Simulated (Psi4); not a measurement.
# C2H4Br2 (SMILES BrCCBr): B2PLYP/6-31G(d) (density fitting for correlation, spherical functions)

Aim: the energy change on altering one bond length of C2H4Br2 at B2PLYP/6-31G* (density fitting for correlation, spherical functions), from 2 runs. 

The results are computed with Psi4 1.11.

1 further run of the same task is left out (set aside as unsound or not needed). Runs told in other sessions of the task aren't counted.

### 1 The system as given

C2H4Br2 has 8 atoms, charge 0, and is taken as a singlet. SMILES: `BrCCBr`. The coordinates come from a PBE0-D4/def2-TZVP relaxation. This is one conformer, not always the lowest.

Bond lengths: Br1–C2 1.948 Å, C2–C3 1.500 Å, C3–Br4 1.948 Å, C2–H5 1.087 Å, C2–H6 1.087 Å, C3–H7 1.087 Å, C3–H8 1.087 Å. Some angles: Br1–C2–C3 109.0°, C2–C3–Br4 109.0°, Br1–C2–H5 106.6°, Br1–C2–H6 106.6°, C3–C2–H5 112.2°, C3–C2–H6 112.2°, C2–C3–H7 112.2°, C2–C3–H8 112.2°, Br4–C3–H7 106.6°, Br4–C3–H8 106.6°.

### 2 The energy at B2PLYP/6-31G(d) (density fitting for correlation, spherical functions)

The input, c2h4br2.json:

```json
{
  "schema_name": "qcschema_input",
  "schema_version": 1,
  "molecule": {
    "schema_name": "qcschema_molecule",
    "schema_version": 2,
    "symbols": ["Br", "C", "C", "Br", "H", "H", "H", "H"],
    "geometry": [3.97201534, 1.64649948, -0.67837388, 1.23557853, -0.6865564, 0.10622151, -1.23557853, 0.6865564, -0.10620261, -3.97201534, -1.64648058, 0.67835499, 1.58022678, -1.37451119, 2.01087647, 1.38182443, -2.23399643, -1.23686354, -1.38182443, 2.23399643, 1.23686354, -1.58020788, 1.37453009, -2.01087647],
    "molecular_charge": 0,
    "molecular_multiplicity": 1,
    "fix_symmetry": "c1"
  },
  "driver": "energy",
  "model": {
    "method": "b2plyp",
    "basis": "6-31G*"
  },
  "keywords": {
    "reference": "rks",
    "puream": true,
    "e_convergence": 1e-09,
    "d_convergence": 1e-08,
    "scf_type": "pk",
    "dft_radial_points": 99,
    "dft_spherical_points": 590,
    "num_frozen_docc": 20
  }
}
```

On the command line:

```sh
psi4 --qcschema c2h4br2.json -n 1 --memory 2200MB
```

stdout, shortened:

```text
[...]
  Running in c1 symmetry.
[...]
  Nuclear repulsion =  419.586905616377180
[...]
  Multiplicity = 1
[...]
  Nalpha       = 43
  Nbeta        = 43
[...]
    Number of basis functions: 100
[...]
   @RKS iter   1: -5224.72334234390291   -3.01711e+00   1.82062e-02 ADIIS/DIIS
[...]
   @RKS iter  10: -5225.18210274908324   -1.36424e-11   6.76626e-09 DIIS
[...]
    Orbital Energies [Eh]
    ---------------------
    Doubly Occupied:
       1A   -485.832883     2A   -485.832879     3A    -63.627783
       4A    -63.627777     5A    -57.254618     6A    -57.254617
       7A    -57.251863     8A    -57.251862     9A    -57.251812
      10A    -57.251811    11A    -10.697781    12A    -10.697394
      13A     -9.186366    14A     -9.186364    15A     -6.925904
      16A     -6.925903    17A     -6.914857    18A     -6.914855
      19A     -6.914605    20A     -6.914603    21A     -2.864975
      22A     -2.864970    23A     -2.861343    24A     -2.861340
      25A     -2.861126    26A     -2.861119    27A     -2.851277
      28A     -2.851276    29A     -2.851275    30A     -2.851274
      31A     -0.975392    32A     -0.903680    33A     -0.811099
      34A     -0.725361    35A     -0.585375    36A     -0.514128
[...]
  @RKS Final Energy: -5225.18210274908324
   => Energetics <=
    Nuclear Repulsion Energy =            419.5869056163771802
    One-Electron Energy =               -8105.0630669059009961
    Two-Electron Energy =                2552.9677002018770509
    DFT Exchange-Correlation Energy =     -92.6736416614366760
    Empirical Dispersion Energy =           0.0000000000000000
    VV10 Nonlocal Energy =                  0.0000000000000000
    Total Energy =                      -5225.1821027490832421
[...]
 Multipole Moments:
 ------------------------------------------------------------------------------------
     Multipole            Electronic (a.u.)      Nuclear  (a.u.)        Total (a.u.)
 ------------------------------------------------------------------------------------
 L = 1.  Multiply by 2.5417464519 to convert [e a0] to [Debye]
 Dipole X            :         -0.0000192            0.0000101           -0.0000091
 Dipole Y            :          0.0000106           -0.0000185           -0.0000079
 Dipole Z            :         -0.0000291            0.0000371            0.0000079
 Magnitude           :                                                    0.0000145
[...]
```

The result, in JSON:

```text
{
 "driver": "energy",
 "model": {
  "method": "b2plyp",
  "basis": "6-31G*"
 },
 "success": true,
 "return_result": -5225.427946637186,
 "properties": {
  "calcinfo_nbasis": 100,
  "calcinfo_nmo": 100,
  "calcinfo_nalpha": 43,
  "calcinfo_nbeta": 43,
  "calcinfo_natom": 8,
  "nuclear_repulsion_energy": 419.58690561637724,
  "return_energy": -5225.427946637186,
  "scf_one_electron_energy": -8105.063066905901,
  "scf_two_electron_energy": 2552.967700201877,
  "scf_xc_energy": -92.67364166143668,
  "scf_dipole_moment": [-9.11976703865669e-06, -7.946352828636094e-06, 7.939449151894706e-06],
  "scf_total_energy": -5225.182102749083,
  "scf_iterations": 10
 }
}
```

Wall time 33 s (1 thread of Intel Xeon Platinum 8259CL at 2.50GHz (Skylake/Cascade Lake), shared host); peak memory 0.86 GiB.

### 3 The distorted shape at the same level

The input, c2h4br2.xyz:

```xyz
8
C2H4Br2
Br     2.140598     0.461827    -0.714364
C      0.692538    -0.772773    -0.299174
C     -0.615142    -0.046153    -0.411584
Br    -2.063202    -1.280743     0.003586
H      0.874918    -1.136823     0.708726
H      0.769928    -1.591643    -1.009904
H     -0.731230     1.182180     0.654520
H     -0.797512     0.317907    -1.419494
```

The input, run_ase.py:

```python
import numpy as np
from ase.calculators.psi4 import Psi4
from ase.io import read

a = read('c2h4br2.xyz')
calc = Psi4(atoms=a, method='b2plyp', basis='6-31G*', memory='2200MB', num_threads=1, charge=0, multiplicity=1, label='c2h4br2')
calc.psi4.set_options({'puream': True, 'e_convergence': 1e-09, 'd_convergence': 1e-08, 'scf_type': 'pk', 'dft_radial_points': 99, 'dft_spherical_points': 590, 'num_frozen_docc': 20})
a.calc = calc

print(f'energy: {a.get_potential_energy():.6f} eV')
```

On the command line:

```sh
python run_ase.py
```

c2h4br2.dat, shortened:

```text
[...]
  Running in c1 symmetry.
[...]
  Nuclear repulsion =  416.804651501019123
[...]
  Multiplicity = 1
[...]
  Nalpha       = 43
  Nbeta        = 43
[...]
    Number of basis functions: 100
[...]
   @RKS iter   1: -5224.62655396765695   -3.13323e+00   1.82541e-02 DIIS/ADIIS
[...]
   @RKS iter  12: -5225.10001494615699   -9.09495e-12   1.89862e-09 DIIS
[...]
    Orbital Energies [Eh]
    ---------------------
    Doubly Occupied:
       1A   -485.837398     2A   -485.832767     3A    -63.632212
       4A    -63.627634     5A    -57.259093     6A    -57.256274
       7A    -57.256229     8A    -57.254507     9A    -57.251698
      10A    -57.251651    11A    -10.737914    12A    -10.701969
      13A     -9.190768    14A     -9.186197    15A     -6.930415
      16A     -6.925856    17A     -6.919150    18A     -6.918942
      19A     -6.914603    20A     -6.914376    21A     -2.869483
      22A     -2.865770    23A     -2.865588    24A     -2.864915
      25A     -2.861212    26A     -2.861015    27A     -2.855538
      28A     -2.855537    29A     -2.850986    30A     -2.850984
      31A     -0.971699    32A     -0.903780    33A     -0.809624
      34A     -0.707393    35A     -0.567691    36A     -0.511362
[...]
  @RKS Final Energy: -5225.10001494615699
   => Energetics <=
    Nuclear Repulsion Energy =            416.8046515010191229
    One-Electron Energy =               -8099.3794848096313217
    Two-Electron Energy =                2550.0820056084203316
    DFT Exchange-Correlation Energy =     -92.6071872459649370
    Empirical Dispersion Energy =           0.0000000000000000
    VV10 Nonlocal Energy =                  0.0000000000000000
    Total Energy =                      -5225.1000149461569890
[...]
 Multipole Moments:
 ------------------------------------------------------------------------------------
     Multipole            Electronic (a.u.)      Nuclear  (a.u.)        Total (a.u.)
 ------------------------------------------------------------------------------------
 L = 1.  Multiply by 2.5417464519 to convert [e a0] to [Debye]
 Dipole X            :          0.0223948           -0.0390176           -0.0166228
 Dipole Y            :         -0.5601773            0.4129328           -0.1472445
 Dipole Z            :         -0.4167981            0.3584487           -0.0583494
 Magnitude           :                                                    0.1592542
[...]
```

Standard output:

```text
energy: -142189.047340 eV
```

It took 35 s on 1 thread of Intel Xeon Platinum 8259CL at 2.50GHz (Skylake/Cascade Lake), shared host; peak memory 0.9 GiB.

### 4 Results

At B2PLYP/6-31G* (density fitting for correlation, spherical functions), 20 core orbitals frozen:

| quantity | value |
| --- | --- |
| first shape: total energy | -5225.42795 Eh |
| first shape: HOMO energy (SCF part's orbitals) | -9.22 eV |
| first shape: LUMO energy (SCF part's orbitals) | 0.94 eV |
| first shape: HOMO–LUMO gap (SCF part's orbitals) | 10.16 eV |
| distorted shape: total energy | -5225.35115 Eh |
| distorted shape: HOMO energy (SCF part's orbitals) | -9.02 eV |
| distorted shape: LUMO energy (SCF part's orbitals) | 0.53 eV |
| distorted shape: HOMO–LUMO gap (SCF part's orbitals) | 9.55 eV |
| energy change with the C3–H7 bond stretched from 1.087 to 1.631 Å | 2.090 eV |

In words: With the C3–H7 bond stretched from 1.087 to 1.631 Å the energy rises by 2.09 eV (48 kcal/mol). The first shape isn't relaxed at this level, so the change isn't measured from a minimum.
